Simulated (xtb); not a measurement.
**C3H9OSi− (SMILES CC[SiH-]OC) at GFN0-xTB**

Aim: the energy change on altering one bond length of C3H9OSi− at GFN0-xTB, from 2 runs. 

The results are computed with xtb 6.7.1.

4 further runs of the same task are left out: 1 for a known fault of the program, 2 that didn't finish, 1 set aside as unsound or not needed.

## (1) The molecule

C3H9OSi− has 14 atoms, charge -1, and is taken as a singlet. As SMILES, `CC[SiH-]OC`. Geometry: relaxed at GFN2-xTB. This is one conformer, not always the lowest.

Bond lengths: C1–C2 1.518 Å, C2–Si3 1.937 Å, Si3–O4 1.715 Å, O4–C5 1.366 Å, C1–H6 1.090 Å, C1–H7 1.099 Å, C1–H8 1.091 Å, C2–H9 1.099 Å, C2–H10 1.104 Å, Si3–H11 1.530 Å, C5–H12 1.104 Å, C5–H13 1.104 Å, C5–H14 1.104 Å. Some angles: C1–C2–Si3 110.7°, C2–Si3–O4 104.0°, Si3–O4–C5 122.4°, C1–C2–H9 108.9°, C1–C2–H10 108.3°, Si3–C2–H9 109.2°, Si3–C2–H10 113.5°, C2–C1–H6 110.0°, C2–C1–H7 113.1°, C2–C1–H8 109.9°.

## (2) Energy and gradient at GFN0-xTB

xtb.inp

```
$chrg -1
$spin 0
$end
```

input.xyz

```xyz
14

C     -1.54951     1.06012     0.28293
C     -0.04565     1.26229     0.23555
Si     0.85540    -0.03848     1.35251
O      0.49428    -1.54221     0.61003
C      0.77152    -1.79453    -0.70303
H     -1.91204     1.18983     1.30310
H     -2.09963     1.75525    -0.36727
H     -1.79813     0.04408    -0.02636
H      0.18960     2.27381     0.59593
H      0.27502     1.23318    -0.82025
H      2.26521     0.19681     0.80696
H      0.63127    -2.86871    -0.91458
H      1.81195    -1.53602    -0.96692
H      0.11070    -1.23542    -1.38862
```

Launch:

```
xtb input.xyz --grad --gfn0 --input xtb.inp > out.txt 2> xtb.err
```

Log:

```text
* xtb version 6.7.1
[...]
[WARNING] Please study the warnings concerning your input carefully
-1- prog_main_parseArguments: The use of '--gfn0' is discouraged, please use '--gfn 0' next time
########################################################################
[...]
          :  # basis functions                  44          :
[...]
          :  # electrons                        32          :
[...]
 Zeroth order Hamiltonian       ...        0 min,  0.000 sec ( 10.409%)
[...]
         ::                     SUMMARY                     ::
         :::::::::::::::::::::::::::::::::::::::::::::::::::::
         :: total energy             -17.776781936591 Eh    ::
         :: gradient norm              0.073632541455 Eh/a0 ::
         :: HOMO-LUMO gap              2.640243369239 eV    ::
         ::.................................................::
         :: H0 energy                -16.760818453813 Eh    ::
         :: repulsion energy           0.188006196980 Eh    ::
         :: electrostat energy        -1.187934892735 Eh    ::
         :: -> Gsolv                   0.000000000000 Eh    ::
         ::    -> Gsasa                0.000000000000 Eh    ::
         ::    -> Gshift               0.000000000000 Eh    ::
         :: dispersion energy         -0.004632433433 Eh    ::
         :: short-range corr.         -0.011402353589 Eh    ::
         :: add. restraining           0.000000000000 Eh    ::
         :: total charge              -1.000000000000 e     ::
         :::::::::::::::::::::::::::::::::::::::::::::::::::::
[...]
        16        2.0000           -0.3361869              -9.1481 (HOMO)
        17                         -0.2391597              -6.5079 (LUMO)
[...]
     #   Z          covCN         q      C6AA      α(0)
     1   6 C        3.765    -0.265    28.980     7.765
     2   6 C        3.690    -0.351    31.457     8.119
     3  14 Si       2.612     0.484   200.318    30.333
     4   8 O        1.619    -0.645    26.075     6.906
     5   6 C        3.691     0.085    21.619     6.730
     6   1 H        0.924    -0.016     3.350     2.862
     7   1 H        0.923    -0.017     3.378     2.874
     8   1 H        0.924     0.044     2.396     2.421
     9   1 H        0.923    -0.008     3.194     2.795
    10   1 H        0.923     0.047     2.357     2.401
    11   1 H        0.892    -0.200    10.854     5.156
    12   1 H        0.923    -0.068     4.548     3.335
    13   1 H        0.923    -0.057     4.278     3.235
    14   1 H        0.923    -0.034     3.725     3.018
[...]
          | TOTAL ENERGY              -17.776781936591 Eh   |
          | GRADIENT NORM               0.073632541455 Eh/α |
          | HOMO-LUMO GAP               2.640243369239 eV   |
           -------------------------------------------------
[...]
```

Standard error:

```text
normal termination of xtb
```

It took 0.025 s on 1 thread of Intel Xeon 6975P-C (Granite Rapids), shared host.

## (3) The distorted shape, same level

in.coord

```
$coord angs
    -2.0007010     0.9994650     0.2971450  C
    -0.0456500     1.2622900     0.2355500  C
     0.8554000    -0.0384800     1.3525100  Si
     0.4942800    -1.5422100     0.6100300  O
     0.7715200    -1.7945300    -0.7030300  C
    -2.3632310     1.1291750     1.3173150  H
    -2.5508210     1.6945950    -0.3530550  H
    -2.2493210    -0.0165750    -0.0121450  H
     0.1896000     2.2738100     0.5959300  H
     0.2750200     1.2331800    -0.8202500  H
     2.2652100     0.1968100     0.8069600  H
     0.6312700    -2.8687100    -0.9145800  H
     1.8119500    -1.5360200    -0.9669200  H
     0.1107000    -1.2354200    -1.3886200  H
$end
```

Launch:

```
xtb in.coord --chrg -1 --gfn 0 --grad -P 1 | tee in.out
```

Log:

```text
* xtb version 6.7.1
[...]
          :  # basis functions                  44          :
[...]
          :  # electrons                        32          :
[...]
 Zeroth order Hamiltonian       ...        0 min,  0.000 sec ( 10.556%)
[...]
         ::                     SUMMARY                     ::
         :::::::::::::::::::::::::::::::::::::::::::::::::::::
         :: total energy             -17.734497083947 Eh    ::
         :: gradient norm              0.090911210507 Eh/a0 ::
         :: HOMO-LUMO gap              1.798766379190 eV    ::
         ::.................................................::
         :: H0 energy                -16.695738037874 Eh    ::
         :: repulsion energy           0.174864940906 Eh    ::
         :: electrostat energy        -1.197550851033 Eh    ::
         :: -> Gsolv                   0.000000000000 Eh    ::
         ::    -> Gsasa                0.000000000000 Eh    ::
         ::    -> Gshift               0.000000000000 Eh    ::
         :: dispersion energy         -0.004670782357 Eh    ::
         :: short-range corr.         -0.011402353589 Eh    ::
         :: add. restraining           0.000000000000 Eh    ::
         :: total charge              -1.000000000000 e     ::
         :::::::::::::::::::::::::::::::::::::::::::::::::::::
[...]
        16        2.0000           -0.3361487              -9.1471 (HOMO)
        17                         -0.2700453              -7.3483 (LUMO)
[...]
     #   Z          covCN         q      C6AA      α(0)
     1   6 C        3.317    -0.371    38.226     9.843
     2   6 C        3.259    -0.415    40.972    10.325
     3  14 Si       2.595     0.497   199.712    30.281
     4   8 O        1.619    -0.633    25.793     6.868
     5   6 C        3.691     0.082    21.669     6.738
     6   1 H        0.924     0.017     2.777     2.606
     7   1 H        0.923     0.013     2.850     2.640
     8   1 H        0.924     0.062     2.179     2.308
     9   1 H        0.923     0.015     2.804     2.619
    10   1 H        0.923     0.070     2.087     2.259
    11   1 H        0.892    -0.196    10.531     5.079
    12   1 H        0.923    -0.062     4.391     3.277
    13   1 H        0.923    -0.054     4.190     3.201
    14   1 H        0.923    -0.026     3.545     2.945
[...]
          | TOTAL ENERGY              -17.734497083947 Eh   |
          | GRADIENT NORM               0.090911210507 Eh/α |
          | HOMO-LUMO GAP               1.798766379190 eV   |
           -------------------------------------------------
[...]
```

Standard error:

```text
normal termination of xtb
```

Wall time 0.025 s (1 thread of Intel Xeon 6975P-C (Granite Rapids), shared host).

## (4) Summary of results

Level: GFN0-xTB.

| quantity | value |
| --- | --- |
| first shape: total energy | -17.77678 Eh |
| first shape: HOMO energy | -9.15 eV |
| first shape: LUMO energy | -6.51 eV |
| first shape: HOMO–LUMO gap | 2.64 eV |
| first shape: dispersion energy | -12.16 kJ/mol |
| first shape: largest force on an atom | 2.706 eV/Å |
| first shape: mean polarisability (D4 model) | 88.0 bohr³ |
| distorted shape: total energy | -17.73450 Eh |
| distorted shape: HOMO energy | -9.15 eV |
| distorted shape: LUMO energy | -7.35 eV |
| distorted shape: HOMO–LUMO gap | 1.80 eV |
| distorted shape: dispersion energy | -12.26 kJ/mol |
| distorted shape: largest force on an atom | 2.680 eV/Å |
| distorted shape: mean polarisability (D4 model) | 91.0 bohr³ |
| energy change with the C1–C2 bond stretched from 1.518 to 1.974 Å | 1.151 eV |

What this shows: With the C1–C2 bond stretched from 1.518 to 1.974 Å the energy rises by 1.15 eV (111 kJ/mol). The first shape isn't relaxed at this level, so the change isn't measured from a minimum. The largest force (first shape) is 2.71 eV/Å: the shape isn't a stationary point for this species at this level.
